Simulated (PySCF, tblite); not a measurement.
# C₄H₁₁BGeO: geometry, infrared bands and NMR shifts

Aim: predict the infrared bands and NMR shifts of C₄H₁₁BGeO (`B/C=C\[C@@H](C)[O][GeH3]`).

Computed with tblite 0.8.0 and PySCF 2.14.0, with density-fitted response routines of our own, on a single molecule in the gas phase. Atoms count from 0, in the outputs and in this text.

**1. The molecule as given**

18 atoms, charge 0, multiplicity 1; geometry from: force field or distance geometry start.

Bonds of the start (Å): B0–C1 1.55, C1–C2 1.33, C2–C3 1.47, C3–C4 1.54, C3–O5 1.40, O5–Ge6 1.79, B0–H7 1.17, B0–H8 1.20, C1–H9 1.08, C2–H10 1.11, C3–H11 1.10, C4–H12 1.12, C4–H13 1.10, C4–H14 1.11, Ge6–H15 1.54, Ge6–H16 1.57, Ge6–H17 1.54.

**2. Relaxing the molecule with GFN2-xTB**

Job settings and geometry (Å):

```
{"job": {"kind": "relax", "xc": "GFN2-xTB", "basis": "xTB"}, "charge": 0, "multiplicity": 1}
B     -1.527200     1.793700     0.578800
C     -1.874300     0.765400    -0.529800
C     -1.139100    -0.318400    -0.786800
C      0.096400    -0.679800    -0.078900
C      0.136600    -2.203900     0.128400
O      1.186900    -0.271900    -0.856200
Ge     2.238900     0.861200     0.039900
H     -1.675000     1.509300     1.701000
H     -1.450800     2.947800     0.261400
H     -2.767300     0.923800    -1.114500
H     -1.500200    -0.977200    -1.604400
H      0.180900    -0.195300     0.908100
H      0.761100    -2.641100    -0.686800
H      0.563100    -2.499100     1.095900
H     -0.919400    -2.538700     0.053500
H      3.333000     1.397700    -0.898600
H      2.897900     0.058100     1.217500
H      1.449800     2.074800     0.559700
```

Started as:

```console
OMP_NUM_THREADS=1 python probes_run.py task.json out
```

The driver reads the jobs from task.json and runs them one after another.

Output:

```text
step      E/eV     max force
  0    -581.00941    1.994
  1    -581.14476    0.786
  2    -581.21114    0.869
  3    -581.25537    0.558
  4    -581.28541    0.365
  5    -581.30254    0.271
  6    -581.31149    0.257
  7    -581.32383    0.311
  8    -581.33370    0.215
  9    -581.34209    0.203
 10    -581.34991    0.217
 11    -581.35978    0.220
 12    -581.37115    0.287
 13    -581.38238    0.260
 14    -581.39197    0.236
 15    -581.39987    0.227
 16    -581.40665    0.224
 17    -581.41234    0.215
 18    -581.41612    0.144
 19    -581.41904    0.129
 20    -581.42215    0.142
 21    -581.42574    0.164
 22    -581.42971    0.134
 23    -581.43376    0.125
 24    -581.43789    0.145
 25    -581.44223    0.172
 26    -581.44665    0.161
 27    -581.45055    0.137
 28    -581.45361    0.112
 29    -581.45611    0.131
 30    -581.45827    0.133
 31    -581.45987    0.075
 32    -581.46084    0.062
 33    -581.46153    0.060
 34    -581.46223    0.080
 35    -581.46306    0.068
 36    -581.46398    0.072
 37    -581.46494    0.084
 38    -581.46601    0.087
 39    -581.46726    0.107
 40    -581.46882    0.118
 41    -581.47059    0.110
 42    -581.47213    0.086
 43    -581.47330    0.080
 44    -581.47427    0.072
 45    -581.47515    0.073
 46    -581.47623    0.108
 47    -581.47734    0.131
 48    -581.47846    0.094
 49    -581.47895    0.044
 50    -581.47921    0.041
 51    -581.47950    0.039
 52    -581.47981    0.046
 53    -581.48004    0.038
 54    -581.48020    0.028
 55    -581.48036    0.040
 56    -581.48058    0.052
 57    -581.48083    0.050
 58    -581.48109    0.038
 59    -581.48132    0.040
 60    -581.48155    0.037
 61    -581.48182    0.050
 62    -581.48205    0.039
 63    -581.48222    0.028
 64    -581.48234    0.026
 65    -581.48249    0.043
 66    -581.48270    0.058
 67    -581.48292    0.050
 68    -581.48310    0.030
 69    -581.48322    0.030
 70    -581.48335    0.046
 71    -581.48355    0.064
 72    -581.48382    0.061
 73    -581.48403    0.036
 74    -581.48418    0.031
 75    -581.48430    0.026
 76    -581.48440    0.030
 77    -581.48448    0.019
 78    -581.48452    0.018
 79    -581.48456    0.019
 80    -581.48462    0.031
 81    -581.48471    0.044
 82    -581.48485    0.045
 83    -581.48500    0.033
 84    -581.48513    0.026
 85    -581.48526    0.028
 86    -581.48545    0.048
 87    -581.48579    0.066
 88    -581.48637    0.083
 89    -581.48729    0.113
 90    -581.48868    0.130
 91    -581.49062    0.138
 92    -581.49304    0.166
 93    -581.49204    0.259
 94    -581.49634    0.162
 95    -581.49795    0.094
 96    -581.49958    0.070
 97    -581.50082    0.083
 98    -581.50194    0.080
 99    -581.50274    0.061
100    -581.50337    0.056
101    -581.50374    0.045
102    -581.50409    0.059
103    -581.50447    0.050
104    -581.50480    0.030
105    -581.50500    0.031
106    -581.50514    0.030
107    -581.50530    0.037
108    -581.50552    0.033
109    -581.50586    0.030
110    -581.50610    0.038
111    -581.50631    0.038
112    -581.50650    0.038
113    -581.50671    0.035
114    -581.50699    0.045
115    -581.50737    0.060
116    -581.50784    0.054
117    -581.50827    0.041
118    -581.50857    0.037
119    -581.50879    0.044
120    -581.50902    0.048
121    -581.50931    0.037
122    -581.50965    0.031
123    -581.51004    0.042
124    -581.51048    0.049
125    -581.51095    0.045
126    -581.51138    0.040
127    -581.51176    0.033
128    -581.51212    0.037
129    -581.51247    0.038
130    -581.51278    0.039
131    -581.51302    0.032
132    -581.51325    0.036
133    -581.51353    0.046
134    -581.51388    0.045
135    -581.51425    0.041
136    -581.51456    0.045
137    -581.51483    0.061
138    -581.51515    0.062
139    -581.51549    0.044
140    -581.51572    0.024
141    -581.51583    0.019
142    -581.51590    0.018
143    -581.51599    0.019
144    -581.51609    0.018
145    -581.51617    0.019
146    -581.51623    0.016
147    -581.51628    0.017
148    -581.51632    0.015
149    -581.51635    0.014
150    -581.51640    0.013
151    -581.51645    0.015
152    -581.51651    0.016
153    -581.51656    0.017
154    -581.51661    0.019
155    -581.51666    0.016
156    -581.51672    0.012
157    -581.51677    0.010
158    -581.51681    0.013
159    -581.51684    0.013
160    -581.51687    0.011
161    -581.51689    0.010
```

Step by step: (not every step is listed)

```
step  energy from step 0 (eV)  largest force (eV/Å)
   0                   0.0000                1.9939
   1                  -0.1354                0.7858
   2                  -0.2017                0.8687
   3                  -0.2460                0.5584
   4                  -0.2760                0.3650
   5                  -0.2931                0.2710
   6                  -0.3021                0.2574
   7                  -0.3144                0.3110
   8                  -0.3243                0.2150
  22                  -0.4203                0.1341
  36                  -0.4546                0.0717
  50                  -0.4698                0.0407
  64                  -0.4729                0.0259
  78                  -0.4751                0.0184
  92                  -0.4836                0.1656
 106                  -0.4957                0.0301
 120                  -0.4996                0.0476
 134                  -0.5045                0.0454
 148                  -0.5069                0.0154
 156                  -0.5073                0.0124
 157                  -0.5074                0.0104
 158                  -0.5074                0.0126
 159                  -0.5074                0.0128
 160                  -0.5075                0.0108
 161                  -0.5075                0.0100
```

Close pairs (by a distance rule), those that changed most:

```
   bond  before (Å)  after (Å)  change (Å)
Ge6–H16       1.570      1.504      -0.066
 O5–Ge6       1.787      1.737      -0.050
Ge6–H15       1.538      1.490      -0.048
Ge6–H17       1.538      1.504      -0.034
  C2–C3       1.469      1.502      +0.033
  B0–H8       1.199      1.170      -0.029
 C4–H12       1.116      1.088      -0.029
 C2–H10       1.110      1.084      -0.026
```

The end geometry stands in the next job.

**3. Infrared spectrum with GFN2-xTB**

Job settings and geometry (Å):

```
{"job": {"kind": "ir", "xc": "GFN2-xTB", "basis": "xTB"}, "charge": 0, "multiplicity": 1}
B     -1.292352     1.862165     0.616033
C     -1.679415     0.863730    -0.491050
C     -1.117288    -0.330725    -0.714575
C      0.018488    -0.902603     0.085032
C      0.087461    -2.418767    -0.054323
O      1.251210    -0.366016    -0.389706
Ge     2.007477     1.116751     0.106073
H     -0.844494     1.502804     1.637995
H     -1.485016     3.003809     0.447491
H     -2.440546     1.166746    -1.205091
H     -1.412317    -0.931307    -1.567868
H     -0.116001    -0.637709     1.141945
H      0.275220    -2.683884    -1.092242
H      0.899441    -2.810920     0.553073
H     -0.850020    -2.864449     0.269502
H      3.266008     1.024701    -0.685896
H      2.251689     1.099188     1.590287
H      1.171696     2.312804    -0.258336
```

Output:

```text
mode    cm-1     km/mol
  1      58.7      2.39
  2      68.4      0.02
  3     122.7      1.78
  4     147.5      1.54
  5     192.6      0.43
  6     207.1      0.06
  7     229.5      3.95
  8     254.9      8.91
  9     303.7      3.65
 10     390.4      5.09
 11     411.6      2.26
 12     512.6     31.13
 13     568.0    103.97
 14     574.8     88.45
 15     623.3    103.84
 16     741.8    322.24
 17     761.9     19.81
 18     793.9    149.65
 19     825.2    249.41
 20     843.3     42.48
 21     862.7     29.94
 22     883.5     16.33
 23     947.7     45.27
 24     964.2      6.36
 25     988.0     10.13
 26    1078.4     79.66
 27    1102.3      8.60
 28    1133.3     27.23
 29    1197.9     63.10
 30    1245.4     10.12
 31    1284.9     10.39
 32    1298.2      3.32
 33    1366.8     14.77
 34    1395.2      6.67
 35    1476.3      2.61
 36    1494.2      3.30
 37    1637.3     40.01
 38    1924.2    100.28
 39    1980.1    521.04
 40    2083.9    391.58
 41    2610.2     98.57
 42    2652.9    135.57
 43    2872.5     42.94
 44    3004.0     43.26
 45    3028.4     31.83
 46    3034.9     32.28
 47    3038.2     42.57
 48    3042.2     23.20
```

The strongest bands and the atoms that carry them (share of the mass-weighted mode):

```
cm⁻¹  km/mol                         atoms
 568   104.0            H17 43 %, H16 39 %
 623   103.8             O5 37 %, H15 22 %
 742   322.2  H15 34 %, H16 20 %, H17 20 %
 794   149.7  H15 59 %, H16 24 %, H17 15 %
 825   249.4   H17 31 %, H16 28 %, H8 11 %
1980   521.0            H17 50 %, H16 49 %
2084   391.6                      H15 92 %
2653   135.6                       H8 82 %
```

**4. Nuclear shieldings: PBE0/pcSseg-1**

Settings changed since step 3:

```diff
@@ -1,2 +1,2 @@
-{"job": {"kind": "ir", "xc": "GFN2-xTB", "basis": "xTB"}, "charge": 0, "multiplicity": 1}
+{"job": {"kind": "nmr", "xc": "PBE0", "basis": "pcSseg-1"}, "charge": 0, "multiplicity": 1}
 B     -1.292352     1.862165     0.616033
```

Level: GIAO PBE0/pcSseg-1 NMR shielding, non-relativistic, gas phase.

Output:

```text
coarse grid: 65688 points
cycle   1  E = -2335.1000004891  dE =  4.070e-03  |g| = 1.113e+00  |ddm| = 3.773e+00
cycle   2  E = -2334.8556205109  dE =  2.444e-01  |g| = 1.565e+00  |ddm| = 1.795e+00
cycle   3  E = -2335.2249245217  dE = -3.693e-01  |g| = 3.189e-01  |ddm| = 1.414e+00
cycle   4  E = -2335.2427793004  dE = -1.785e-02  |g| = 7.531e-02  |ddm| = 2.725e-01
cycle   5  E = -2335.2434632865  dE = -6.840e-04  |g| = 2.794e-02  |ddm| = 6.674e-02
cycle   6  E = -2335.2436443767  dE = -1.811e-04  |g| = 8.614e-03  |ddm| = 2.656e-02
cycle   7  E = -2335.2436618624  dE = -1.749e-05  |g| = 1.595e-03  |ddm| = 8.638e-03
cycle   8  E = -2335.2436625603  dE = -6.979e-07  |g| = 2.968e-04  |ddm| = 1.796e-03
final grid: 139384 points
cycle   9  E = -2335.2436705346  dE = -4.174e-08  |g| = 3.262e-04  |ddm| = 1.698e-03
cycle  10  E = -2335.2436705205  dE =  1.409e-08  |g| = 4.039e-04  |ddm| = 6.451e-04
cycle  11  E = -2335.2436705592  dE = -3.865e-08  |g| = 6.586e-05  |ddm| = 3.723e-04
cycle  12  E = -2335.2436705602  dE = -1.050e-09  |g| = 9.077e-06  |ddm| = 5.624e-05
cycle  13  E = -2335.2436705602  dE = -1.819e-11  |g| = 3.048e-06  |ddm| = 1.218e-05
converged SCF energy = -2335.2436705602

GIAO shielding tensors (ppm)
atom      isotropic    diamagn.    paramagn.     s11        s22        s33       span
  0 B       34.650     194.170    -159.521    -18.889    -15.505    138.343    157.232
  1 C       39.920     256.428    -216.508    -80.807     29.919    170.649    251.456
  2 C       18.336     256.956    -238.621    -94.014      9.747    139.274    233.288
  3 C      114.596     244.586    -129.990     88.502    101.831    153.454     64.952
  4 C      160.649     247.371     -86.721    144.117    153.858    183.973     39.856
  5 O      296.705     405.146    -108.441    251.216    300.710    338.190     86.974
  6 Ge    1440.527    2757.690   -1317.163   1293.153   1392.733   1635.696    342.542
  7 H       24.551      31.767      -7.216     16.807     25.756     31.090     14.282
  8 H       24.679      30.378      -5.699     19.480     25.716     28.839      9.359
  9 H       24.304      30.445      -6.141     21.451     23.938     27.522      6.071
 10 H       24.842      32.778      -7.936     21.831     23.661     29.034      7.202
 11 H       27.122      33.608      -6.486     23.016     27.381     30.969      7.953
 12 H       30.143      30.239      -0.096     27.104     28.199     35.124      8.020
 13 H       30.063      29.609       0.454     25.856     28.550     35.783      9.928
 14 H       30.575      29.544       1.031     26.753     27.744     37.228     10.475
 15 H       27.269      29.294      -2.025     19.863     22.781     39.164     19.300
 16 H       27.096      29.679      -2.584     20.780     22.303     38.203     17.423
 17 H       27.696      30.313      -2.616     21.115     24.635     37.340     16.225
```

Run time: 40 s. Hardware: 1 thread of Arm Neoverse V1, shared host; peak memory 1 GiB.

The references, computed at this level on geometries of the same kind, shield at (ppm): 1H TMS 31.72, 13C TMS 186.9, 17O H2O 336.1, 11B BF3·OEt2 100.1, 73Ge GeMe4 1331. Their shielding less the atom's gives the shift. The references are single molecules in the gas phase, so shifts against H2O, NH3, PH3, H3PO4 or CFCl3 are not on the usual liquid scales and can be off by tens of ppm. Atoms listed in one row are averaged.

```
        atoms                                environment  σ (ppm)  δ (ppm)
           C2                                  alkene CH     18.3    168.6
           C1                                  alkene CH     39.9    147.0
           C3                 allylic sp3 CH bonded to O    114.6     72.3
           C4                              methyl carbon    160.6     26.3
           H9                   hydrogen on an alkene CH    24.30     7.41
       H7, H8            hydrogen on a boron bonded to C    24.61     7.10
          H10                   hydrogen on an alkene CH    24.84     6.88
          H11  hydrogen on an allylic sp3 CH bonded to O    27.12     4.60
H15, H16, H17        hydrogen on a germanium bonded to O    27.35     4.36
H12, H13, H14                hydrogen on a methyl carbon    30.26     1.46
           B0                     boron bonded to C, 2 H     34.6     65.4
           O5                     oxygen bonded to C, Ge    296.7     39.4
          Ge6                 germanium bonded to O, 3 H     1441     -110
```

The run also stored atomic charges by several schemes (e):

```
atoms  Mulliken    IAO  Hirshfeld  ESP fit
   B0      0.14  -0.01       0.12     0.32
   C1     -0.30  -0.28      -0.12    -0.26
   C2     -0.06  -0.08      -0.01    -0.26
   C3      0.00   0.09       0.04     0.49
   C4     -0.21  -0.42      -0.12    -0.69
   O5     -0.71  -0.62      -0.24    -0.45
  Ge6      0.51   0.74       0.39     0.42
```

Mayer bond orders: B0–C1 1.06, C1–C2 1.82, C2–C3 0.98, C3–C4 1.05, C3–O5 0.86, O5–Ge6 0.83.

**5. Summary of results**

```
                                                              quantity                                   value
                             strongest single infrared mode (GFN2-xTB)                   1980 cm⁻¹, 521 km/mol
                                          zero-point energy (GFN2-xTB)                           83.3 kcal/mol
                                13C shifts against TMS (PBE0/pcSseg-1)            168.6, 147.0, 72.3, 26.3 ppm
1H shifts against TMS (PBE0/pcSseg-1, means over atoms taken as alike)  7.41, 7.10, 6.88, 4.60, 4.36, 1.46 ppm
                           11B shifts against BF3·OEt2 (PBE0/pcSseg-1)                                65.4 ppm
                                17O shifts against H2O (PBE0/pcSseg-1)                                39.4 ppm
                             73Ge shifts against GeMe4 (PBE0/pcSseg-1)                                -110 ppm
```

**Reading.** Relaxing lowered the energy by 0.507 eV in 161 steps; the close pair that moved most is Ge6–H16, from 1.570 to 1.504 Å. All 48 modes are real, so the xTB geometry is a minimum. The strongest single mode, at 1980 cm⁻¹, moves mainly H17 and H16. GFN2-xTB is a fitted tight-binding method: band positions and strengths are rough. Its intensities can rank the bands wrongly. At PBE0/pcSseg-1: The widest tensor belongs to Ge6: span 343 ppm, with a paramagnetic part of -1317 ppm. Spin-orbit coupling is left out, which matters for shieldings and couplings at and beside the heavy atoms.
